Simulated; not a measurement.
# GaGe2: a trial structure relaxed, part 3 of 3

Aim: relax GaGe2 from this start, beta-cristobalite type (Fd-3m, No. 227), and see where it ends.

DFT r2SCAN, scalar-relativistic, plane waves, PAW. Earlier steps stand in the parts before.

**4. The relaxation**

File input.yaml:

```yaml
crystal:
  lattice:
    - [0.0, 5.4724925054, 5.4724925054]
    - [5.4724925054, 0.0, 5.4724925054]
    - [5.4724925054, 5.4724925054, 0.0]
  atoms:
    - { symbol: Ga, position: [0.0, 0.0, 0.0] }
    - { symbol: Ga, position: [0.25, 0.25, 0.25] }
    - { symbol: Ge, position: [0.125, 0.125, 0.125] }
    - { symbol: Ge, position: [0.625, 0.125, 0.125] }
    - { symbol: Ge, position: [0.125, 0.125, 0.625] }
    - { symbol: Ge, position: [0.125, 0.625, 0.125] }
basis:
  ecutwfc: 500
kpoints:
  mp_grid: { grid: [6, 6, 6] }
hamiltonian:
  xc: r2scan
scf:
  occupations: { method: gaussian, width: 0.1 }
output:
  forces: true
  stress: true
  eigenvalues: true
relax:
  adjacent_minimum: "off"
  f_tol: 0.01
  max_steps: 80
  cell: { stress_tol: 0.05 }
```

Log:

```text
Warning: RAYON_NUM_THREADS=1 ignored (pool sized by the plan → 1); use --threads N
Engine: dft, x86_64-unknown-linux-gnu
Pseudopotentials: kind: paw
Pseudopotential: Ga, paw, valence charge 13, recommended cutoff 500 eV (meta_gga), Ga.paw
Pseudopotential: Ge, paw, valence charge 14, recommended cutoff 500 eV (meta_gga), Ge.paw
Functional definition: r2SCAN
  parameter k0 = 0.174
  parameter k1 = 0.065
  parameter a1 = 4.9479
  exchange = r2scan_x(k0 = k0, k1 = k1, a1 = a1)
  correlation = r2scan_c
Crystal: 6 atoms, lattice volume = 327.782 Å³
Basis set: ecut = 500 eV, 8363 PW (Γ), exchange–correlation on 240×240×240 points (64 copies of the dense FFT grid, shifted against one another)
Bands: 50, of which v1, the nominal top of the filled ones, is band 41 counted from 1 (40 counted from 0)
Symmetry: 48 space group operations
Space group: Fd-3m (ITA 227), of the structure as read, at distance tolerance 6.9e-5 Å
k-points: 16 of 216
Non-local potential: Ga, projectors of the file, l = 0: 2, l = 1: 2, l = 2: 3, l = 3: 1
Non-local potential: Ge, projectors of the file, l = 0: 2, l = 1: 2, l = 2: 3, l = 3: 1
PAW form: soft (Blöchl's): semilocal exchange-correlation on the pseudo side does not see the compensation charge
PAW frozen core: Ga, regenerated for the run's functional (the file was generated under x = pbe(κ = 0.804, μ = 0.2195149727645171), c = pbe(β = 0.06672455060314922))
PAW frozen core: Ge, regenerated for the run's functional (the file was generated under x = pbe(κ = 0.804, μ = 0.2195149727645171), c = pbe(β = 0.06672455060314922))
PAW one-centre angular grid: Ga, 590 points (default); XC on 160 Gauss nodes
PAW one-centre angular grid: Ge, 590 points (default); XC on 160 Gauss nodes
Initial density: superposition of atomic densities (neutral atoms: chi_scale 0, normalization atom), corrected by the library's trained network
Initial wavefunctions: pseudopotential atomic-orbital guess
Functional: x = r2scan, c = r2scan; τ floored in thin density (d = 2e-4 eV/Å³)
SCF iter   1: F=—  HF=-24783.625325 eV  |F-HF|=—  |Δ(HF+E_count)|=         —  Δρ=5.18e-3  dr2=3.52e-2  dr2_τ=5.57e-3  ethr=1.77e-3  ⟨swp⟩=6.9  Hψ=2959  notcnv=0
preconditioner: auto → LDOS  [metal: Δε(μ)=0.007 eV  Ē_g=12.355 eV  σ=0.100 eV  W_gap=0.04  n_scr=58 (ndim 8)  ℏωp=13.3 eV  f_vac=0.455  D(μ)=6.21/eV (n_scr^D=26)  β→1.0]
SCF iter   2: F=—  HF=-24783.701248 eV  |F-HF|=—  |Δ(HF+E_count)|=   7.59e-2  Δρ=4.00e-3  dr2=3.80e-2  dr2_τ=3.37e-4  ethr=4.29e-5  ⟨swp⟩=2.0  Hψ=1679  notcnv=0  defer=49
SCF iter   3: F=—  HF=-24783.653315 eV  |F-HF|=—  |Δ(HF+E_count)|=   4.79e-2  Δρ=6.90e-4  dr2=1.79e-3  dr2_τ=4.69e-6  ethr=4.29e-5  ⟨swp⟩=2.0  Hψ=1491  notcnv=0  defer=49
SCF iter   4: F=—  HF=-24783.653852 eV  |F-HF|=—  |Δ(HF+E_count)|=   5.36e-4  Δρ=5.55e-4  dr2=6.59e-4  dr2_τ=5.24e-6  ethr=2.18e-6  ⟨swp⟩=2.0  Hψ=1412  notcnv=0  defer=49
SCF iter   5: F=—  HF=-24783.653225 eV  |F-HF|=—  |Δ(HF+E_count)|=   6.27e-4  Δρ=1.13e-4  dr2=7.38e-5  dr2_τ=6.40e-7  ethr=8.04e-7  ⟨swp⟩=2.0  Hψ=1412  notcnv=0  defer=49
SCF iter   6: F=—  HF=-24783.653347 eV  |F-HF|=—  |Δ(HF+E_count)|=   1.22e-4  Δρ=3.03e-5  dr2=8.70e-6  dr2_τ=5.05e-8  ethr=9.00e-8  ⟨swp⟩=2.0  Hψ=1094  notcnv=0  defer=49
SCF iter   7: F=—  HF=-24783.653351 eV  |F-HF|=—  |Δ(HF+E_count)|=   3.29e-6  Δρ=6.46e-6  dr2=2.51e-7  dr2_τ=6.99e-10  ethr=1.06e-8  ⟨swp⟩=2.2  Hψ=1384  notcnv=0  defer=49
SCF iter   8: F=-24783.653351 eV  HF=-24783.653351 eV  |F-HF|=5.76e-9  |Δ(HF+E_count)|=   4.91e-8  Δρ=1.42e-6  dr2=1.01e-8  dr2_τ=4.38e-11  ethr=1.22e-10  ⟨swp⟩=13.6  Hψ=3333  notcnv=0
SCF 1 converged in 8 iterations: F = -24783.653351 eV  dr2 = 1.01e-8
relax step   1: F+E_penalty+E_count = -24783.65335071 eV  Δ(F+E_penalty+E_count) = +0.000e0 eV  max|allowed force component| = 2.005e-17 eV/Å  Δτ_max = 0.0000 Å  P = +0.357 GPa  Ω = 327.782 Å³  (8 SCF iters, dr2 threshold 1.00e-7 eV, accepted)
Crystal: 6 atoms, lattice volume = 331.360 Å³
Basis set: ecut = 500 eV, 8393 PW (Γ), exchange–correlation on 240×240×240 points (64 copies of the dense FFT grid, shifted against one another)
Initial density: handed on by an earlier stage of this run
Initial wavefunctions: those handed on with the density
iter 1 solved again at ethr=5.53e-7 eV; its pass at ethr=3.10e-3 eV (dr2=4.53e-4 eV) is discarded
SCF iter   1: F=—  HF=-24783.654572 eV  |F-HF|=—  |Δ(HF+E_count)|=         —  Δρ=2.27e-4  dr2=3.84e-4  dr2_τ=6.69e-4  ethr=5.53e-7  ⟨swp⟩=2.3  Hψ=3411  notcnv=0
preconditioner: auto → LDOS  [metal: Δε(μ)=0.013 eV  Ē_g=12.244 eV  σ=0.100 eV  W_gap=0.08  n_scr=58 (ndim 8)  ℏωp=13.2 eV  f_vac=0.453  D(μ)=6.33/eV (n_scr^D=26)  β→1.0]
SCF iter   2: F=—  HF=-24783.658575 eV  |F-HF|=—  |Δ(HF+E_count)|=   4.00e-3  Δρ=1.37e-4  dr2=3.65e-5  dr2_τ=5.87e-7  ethr=4.68e-7  ⟨swp⟩=3.0  Hψ=1597  notcnv=0
SCF iter   3: F=—  HF=-24783.658667 eV  |F-HF|=—  |Δ(HF+E_count)|=   9.17e-5  Δρ=4.95e-5  dr2=6.89e-6  dr2_τ=5.82e-8  ethr=4.46e-8  ⟨swp⟩=2.0  Hψ=1462  notcnv=0
SCF iter   4: F=—  HF=-24783.658665 eV  |F-HF|=—  |Δ(HF+E_count)|=   1.89e-6  Δρ=3.09e-5  dr2=2.68e-6  dr2_τ=1.73e-8  ethr=8.40e-9  ⟨swp⟩=2.0  Hψ=1463  notcnv=0
SCF iter   5: F=—  HF=-24783.658663 eV  |F-HF|=—  |Δ(HF+E_count)|=   1.36e-6  Δρ=9.51e-6  dr2=4.01e-7  dr2_τ=1.92e-9  ethr=3.27e-9  ⟨swp⟩=3.0  Hψ=1526  notcnv=0
SCF iter   6: F=-24783.658663 eV  HF=-24783.658664 eV  |F-HF|=2.25e-7  |Δ(HF+E_count)|=   1.38e-7  Δρ=5.92e-6  dr2=1.31e-7  dr2_τ=9.18e-10  ethr=3.88e-10  ⟨swp⟩=6.1  Hψ=2791  notcnv=0
SCF 2 converged in 6 iterations: F = -24783.658663 eV  dr2 = 1.31e-7
relax step   2: F+E_penalty+E_count = -24783.65866337 eV  Δ(F+E_penalty+E_count) = -5.313e-3 eV  max|allowed force component| = 1.511e-16 eV/Å  Δτ_max = 0.0000 Å  P = +0.164 GPa  Ω = 331.360 Å³  energy of the carried Pulay correction = -4.735e-4 eV  (6 SCF iters, dr2 threshold 3.18e-7 eV, accepted)
Crystal: 6 atoms, lattice volume = 334.460 Å³
Basis set: ecut = 500 eV, 8441 PW (Γ), exchange–correlation on 240×240×240 points (64 copies of the dense FFT grid, shifted against one another)
iter 1 solved again at ethr=4.00e-7 eV; its pass at ethr=3.10e-3 eV (dr2=3.28e-4 eV) is discarded
SCF iter   1: F=—  HF=-24783.656868 eV  |F-HF|=—  |Δ(HF+E_count)|=         —  Δρ=1.87e-4  dr2=2.76e-4  dr2_τ=4.87e-4  ethr=4.00e-7  ⟨swp⟩=2.2  Hψ=3368  notcnv=0
preconditioner: auto → LDOS  [metal: Δε(μ)=0.016 eV  Ē_g=12.216 eV  σ=0.100 eV  W_gap=0.09  n_scr=58 (ndim 8)  ℏωp=13.2 eV  f_vac=0.455  D(μ)=6.36/eV (n_scr^D=26)  β→1.0]
SCF iter   2: F=—  HF=-24783.659816 eV  |F-HF|=—  |Δ(HF+E_count)|=   2.95e-3  Δρ=1.10e-4  dr2=2.51e-5  dr2_τ=4.15e-7  ethr=3.37e-7  ⟨swp⟩=3.0  Hψ=1600  notcnv=0
SCF iter   3: F=—  HF=-24783.659905 eV  |F-HF|=—  |Δ(HF+E_count)|=   8.93e-5  Δρ=3.67e-5  dr2=4.59e-6  dr2_τ=4.14e-8  ethr=3.07e-8  ⟨swp⟩=2.0  Hψ=1462  notcnv=0
SCF iter   4: F=—  HF=-24783.659904 eV  |F-HF|=—  |Δ(HF+E_count)|=   1.22e-6  Δρ=2.25e-5  dr2=1.35e-6  dr2_τ=9.80e-9  ethr=5.60e-9  ⟨swp⟩=2.0  Hψ=1463  notcnv=0
SCF iter   5: F=—  HF=-24783.659903 eV  |F-HF|=—  |Δ(HF+E_count)|=   6.88e-7  Δρ=6.57e-6  dr2=2.25e-7  dr2_τ=1.25e-9  ethr=1.65e-9  ⟨swp⟩=2.0  Hψ=1462  notcnv=0
SCF iter   6: F=—  HF=-24783.659904 eV  |F-HF|=—  |Δ(HF+E_count)|=   1.50e-7  Δρ=4.88e-6  dr2=7.85e-8  dr2_τ=5.31e-10  ethr=8.18e-11  ⟨swp⟩=6.2  Hψ=2977  notcnv=0
SCF iter   7: F=-24783.659904 eV  HF=-24783.659904 eV  |F-HF|=1.08e-9  |Δ(HF+E_count)|=   4.95e-8  Δρ=8.26e-7  dr2=3.72e-9  dr2_τ=2.48e-11  ethr=8.18e-11  ⟨swp⟩=4.2  Hψ=2560  notcnv=0
SCF 3 converged in 7 iterations: F = -24783.659904 eV  dr2 = 3.72e-9
relax step   3: F+E_penalty+E_count = -24783.65990359 eV  Δ(F+E_penalty+E_count) = -1.240e-3 eV  max|allowed force component| = 1.727e-16 eV/Å  Δτ_max = 0.0000 Å  P = +0.008 GPa  Ω = 334.460 Å³  energy of the carried Pulay correction = -8.795e-4 eV  (7 SCF iters, dr2 threshold 6.71e-8 eV, accepted)
Initial wavefunctions: pseudopotential atomic-orbital guess (no wavefunctions were taken with the density)
iter 1 solved again at ethr=2.54e-7 eV; its pass at ethr=3.10e-3 eV (dr2=2.09e-4 eV) is discarded
SCF iter   1: F=—  HF=-24783.654719 eV  |F-HF|=—  |Δ(HF+E_count)|=         —  Δρ=5.93e-5  dr2=4.50e-6  dr2_τ=3.41e-7  ethr=2.54e-7  ⟨swp⟩=3.1  Hψ=4917  notcnv=0
preconditioner: auto → LDOS  [metal: Δε(μ)=0.010 eV  Ē_g=12.236 eV  σ=0.100 eV  W_gap=0.06  n_scr=58 (ndim 8)  ℏωp=13.2 eV  f_vac=0.454  D(μ)=6.34/eV (n_scr^D=26)  β→1.0]
SCF iter   2: F=—  HF=-24783.660836 eV  |F-HF|=—  |Δ(HF+E_count)|=   6.12e-3  Δρ=1.39e-5  dr2=1.83e-6  dr2_τ=1.74e-8  ethr=5.49e-9  ⟨swp⟩=4.6  Hψ=1983  notcnv=0
SCF iter   3: F=—  HF=-24783.660850 eV  |F-HF|=—  |Δ(HF+E_count)|=   1.42e-5  Δρ=6.39e-6  dr2=6.23e-7  dr2_τ=8.59e-9  ethr=2.23e-9  ⟨swp⟩=2.6  Hψ=1323  notcnv=0
SCF iter   4: F=—  HF=-24783.660845 eV  |F-HF|=—  |Δ(HF+E_count)|=   5.49e-6  Δρ=4.72e-6  dr2=2.68e-7  dr2_τ=1.47e-9  ethr=7.60e-10  ⟨swp⟩=2.7  Hψ=1155  notcnv=0
SCF iter   5: F=—  HF=-24783.660844 eV  |F-HF|=—  |Δ(HF+E_count)|=   5.11e-7  Δρ=1.69e-6  dr2=1.31e-8  dr2_τ=6.64e-11  ethr=3.27e-10  ⟨swp⟩=2.8  Hψ=1164  notcnv=0
SCF iter   6: F=—  HF=-24783.660844 eV  |F-HF|=—  |Δ(HF+E_count)|=   5.78e-9  Δρ=1.00e-6  dr2=6.66e-9  dr2_τ=3.49e-11  ethr=1.60e-11  ⟨swp⟩=2.0  Hψ=1462  notcnv=0
SCF iter   7: F=—  HF=-24783.660844 eV  |F-HF|=—  |Δ(HF+E_count)|=   1.49e-8  Δρ=2.79e-7  dr2=8.64e-10  dr2_τ=4.34e-12  ethr=8.12e-12  ⟨swp⟩=2.0  Hψ=1462  notcnv=0
SCF iter   8: F=-24783.660844 eV  HF=-24783.660844 eV  |F-HF|=4.00e-11  |Δ(HF+E_count)|=   2.51e-9  Δρ=3.79e-8  dr2=1.45e-11  dr2_τ=7.34e-14  ethr=1.00e-12  ⟨swp⟩=4.9  Hψ=3133  notcnv=0
SCF 4 converged in 8 iterations: F = -24783.660844 eV  dr2 = 1.45e-11
relax step   4: F+E_penalty+E_count = -24783.66084398 eV  Δ(F+E_penalty+E_count) = -9.404e-4 eV  max|allowed force component| = 1.372e-16 eV/Å  Δτ_max = 0.0000 Å  P = +0.010 GPa  Ω = 334.460 Å³  stress off target by 1.01e-2 GPa  SCF on the basis re-selected at this cell (its energy is not comparable with the rows above)  (8 SCF iters)
basis re-selected at this cell: Δ(F+E_penalty+E_count) = -9.404e-4 eV, ΔP = +0.002 GPa vs the last step (what re-selecting the basis moved, of the pressure what is left beyond the Pulay correction that the steps carried, after the strain that the cell walked since its last selection, with what the two solves' SCF thresholds leave and, on support functions, any second-order correction that the steps lacked; it is no measure of the basis error at this ecutwfc). This SCF's stress stands 1.01e-2 GPa from its target on what of the cell is left free (relax.cell.stress_tol is 5.00e-2 GPa) and its largest allowed force component is 1.37e-16 eV/Å (relax.f_tol is 1.00e-2 eV/Å): within both
SCF converged after 8 iterations
Free energy (F): -24783.660844 eV
Harris-Foulkes:  -24783.660844 eV  (|F-HF|=4.00e-11)
Internal energy: -24783.629152 eV  (E = F + TS)
E sigma→0 (E₀):  -24783.644998 eV
Entropy (-TS):   -0.031692 eV (-5.282 meV/atom)
Fermi energy:    0.411448 eV
--- Per-component energies (eV) ---
  E_band       = -1399.832150
  E_kinetic    = 662.631092
  E_local      = -21555.605458  (includes V_loc(G=0)·N_el)
  E_nonlocal   = 2516.617855
  E_hartree    = 9725.851828
  E_xc         = -392.515422
  E_vxc        = -381.097511  (∫ρ·V_xc dr)
  E_paw        = -12125.027649  (= ΣΔE_a)
  E_vpaw       = -2117.574661  (= ΣTr[D̂ρ^β])
  E_aug_tail   = -0.000024  (compensation charges beyond the density's cutoff)
  E_vtau       = 23.493165  (kinetic-family band-sum trace: ∫τ·v_τ [+ j·A + Jᵃ·Aᵃ] dr)
  E_ewald      = -3609.932170
  E_core_change = -5.649203  (= ΣΔE_core)
  E_smearing   = -0.031692  (= −TS)
  E_closure    = 0.000000  (closes the sum)
  Σ components = -24783.660844   (vs F -24783.660844, Δ=0.00e0)
--- Forces (eV/Å), atoms counted from 1 ---
  atom   1  Ga    -0.00000000    -0.00000000    -0.00000000
  atom   2  Ga     0.00000000     0.00000000     0.00000000
  atom   3  Ge     0.00000000     0.00000000    -0.00000000
  atom   4  Ge     0.00000000    -0.00000000     0.00000000
  atom   5  Ge     0.00000000    -0.00000000    -0.00000000
  atom   6  Ge     0.00000000     0.00000000    -0.00000000
  max |Σ_I F_I| component: 3.24e-17 eV/Å
--- Stress (GPa, compression-positive) ---
        0.010066       0.000000       0.000000
        0.000000       0.010066      -0.000000
        0.000000      -0.000000       0.010066
  P = ⅓ Tr σ = 0.0101 GPa (0.101 kbar)
--- Band table (eV; the first three rows and the last of 16) ---
  k-point 0: bands = ["-25.0398", "-25.0398", "-25.0398", "-25.0393", "-25.0393", "-25.0380", "-25.0380", "-25.0380", "-25.0278", "-25.0171", "-25.0171", "-25.0171", "-24.9911", "-24.9911", "-24.9895", "-24.9895", "-24.9895", "-24.9810", "-24.9810", "-24.9810", "-15.1923", "-15.1923", "-15.1923", "-15.1834", "-15.1834", "-15.1834", "-15.1136", "-15.1136", "-15.1006", "-15.1006", "-10.3729", "-7.7434", "-7.7434", "-7.7434", "-7.4696", "-2.4964", "-2.4964", "-2.4964", "0.0767", "0.0767", "0.4194", "1.5061", "1.5061", "1.5061", "2.3982", "2.3982", "2.3982", "4.0569", "4.0569", "4.0569"]
  k-point 1: bands = ["-25.0398", "-25.0398", "-25.0398", "-25.0393", "-25.0393", "-25.0381", "-25.0381", "-25.0380", "-25.0273", "-25.0176", "-25.0171", "-25.0171", "-24.9909", "-24.9909", "-24.9896", "-24.9892", "-24.9892", "-24.9816", "-24.9816", "-24.9810", "-15.1926", "-15.1926", "-15.1924", "-15.1834", "-15.1831", "-15.1831", "-15.1130", "-15.1130", "-15.1012", "-15.1012", "-10.3140", "-8.3279", "-7.7483", "-7.7483", "-6.8076", "-2.6677", "-2.4311", "-2.4311", "0.0918", "0.0918", "0.1893", "1.3780", "1.3780", "1.5967", "2.1210", "2.1210", "2.4011", "4.1396", "4.4291", "4.4291"]
  k-point 2: bands = ["-25.0398", "-25.0396", "-25.0396", "-25.0391", "-25.0391", "-25.0383", "-25.0383", "-25.0380", "-25.0260", "-25.0188", "-25.0171", "-25.0171", "-24.9906", "-24.9906", "-24.9897", "-24.9881", "-24.9881", "-24.9831", "-24.9831", "-24.9810", "-15.1933", "-15.1933", "-15.1928", "-15.1832", "-15.1824", "-15.1824", "-15.1114", "-15.1114", "-15.1028", "-15.1028", "-10.1620", "-8.8778", "-7.7581", "-7.7581", "-6.0718", "-3.0793", "-2.2888", "-2.2888", "-0.2088", "0.1791", "0.1791", "0.9163", "0.9163", "1.8793", "1.9119", "1.9119", "2.4069", "4.3279", "5.0291", "5.0367"]
  k-point 15: bands = ["-25.0396", "-25.0396", "-25.0392", "-25.0392", "-25.0387", "-25.0387", "-25.0383", "-25.0383", "-25.0224", "-25.0224", "-25.0170", "-25.0170", "-24.9903", "-24.9903", "-24.9880", "-24.9880", "-24.9856", "-24.9856", "-24.9833", "-24.9833", "-15.1949", "-15.1949", "-15.1882", "-15.1882", "-15.1806", "-15.1806", "-15.1071", "-15.1071", "-15.1070", "-15.1070", "-9.6583", "-9.6583", "-7.7839", "-7.7839", "-4.5819", "-4.5819", "-1.8720", "-1.8720", "-0.2521", "-0.2521", "0.2031", "0.2031", "1.1166", "1.1166", "1.6769", "1.6769", "3.9354", "3.9354", "5.4723", "5.4723"]
--- Relaxed structure (3 steps of the walk, 3 accepted, 1 SCFs on fresh bases) ---
  F+E_penalty+E_count = -24783.66084398 eV   max|allowed force component| = 1.372e-16 eV/Å   (the final SCF, on the basis selected at the relaxed cell)
  cell:  # Å, volume = 334.4597 Å³
    - [1.464919459457482e-34, 5.509403733111353, 5.509403733111353]
    - [5.509403733111353, 1.719688061102261e-33, 5.509403733111353]
    - [5.509403733111353, 5.509403733111353, 1.7196880611022617e-34]
  atoms:
    - { symbol: Ga, position: [-2.2123882922383984e-34, -1.619118744664942e-35, 1.999764396712587e-34] }
    - { symbol: Ga, position: [0.25, 0.25, 0.25] }
    - { symbol: Ge, position: [0.125, 0.125, 0.125] }
    - { symbol: Ge, position: [0.6249999999999999, 0.125, 0.125] }
    - { symbol: Ge, position: [0.125, 0.125, 0.6249999999999999] }
    - { symbol: Ge, position: [0.125, 0.6249999999999999, 0.125] }
```

Wall time 95 s (1 thread of an x86-64 CPU, shared host); peak memory 1.6 GiB.

The steps of the relaxation:

```csv
step,E - E(step 1) (eV/cell),largest force component (eV/Å),pressure (GPa),volume (Å³)
1,0.0000,0.0000,0.36,327.78
2,-0.0053,0.0000,0.16,331.36
3,-0.0066,0.0000,0.01,334.46
4,-0.0075,0.0000,0.01,334.46
```

Step 1 is the start. Step 4 repeats the geometry before it on a plane-wave basis chosen anew for that cell, so its energy need not be comparable with the rows above.

Lengths and angles in the start's conventional setting:

|  | before | after | change |
| --- | --- | --- | --- |
| a (Å) | 10.945 | 11.019 | +0.7 % |
| b (Å) | 10.945 | 11.019 | +0.7 % |
| c (Å) | 10.945 | 11.019 | +0.7 % |
| volume (Å³/atom) | 54.63 | 55.74 | +2.0 % |
| shortest distance (Å) | 2.370 | 2.386 | +0.7 % |
| space group (0.01 Å) | Fd-3m | Fd-3m | same |

Forces and stress were held to the start's 48 operations: a distortion of lower symmetry was not tested.

**5. Results**

The summary covers parts 1 to 3. Changes of volume or cell count from the first structure of part 1.

Formation energies count from the elements, computed with the same settings in runs not shown here.

```
                          quantity                                                                         value
               cell (conventional)  a = 11.019 Å, b = 11.019 Å, c = 11.019 Å, α = 90.00°, β = 90.00°, γ = 90.00°
                       space group                                                               Fd-3m (No. 227)
                            volume                                                                 55.74 Å³/atom
                   gap on the mesh                                                                  none (metal)
formation energy from the elements                                                                +1.418 eV/atom
```

In words: The space group stayed Fd-3m, and from the first guess the volume went from 23.83 to 55.74 Å³/atom. The formation energy of +1.42 eV/atom is positive, so the elements lie lower than this structure; another structure of the compound can lie lower.
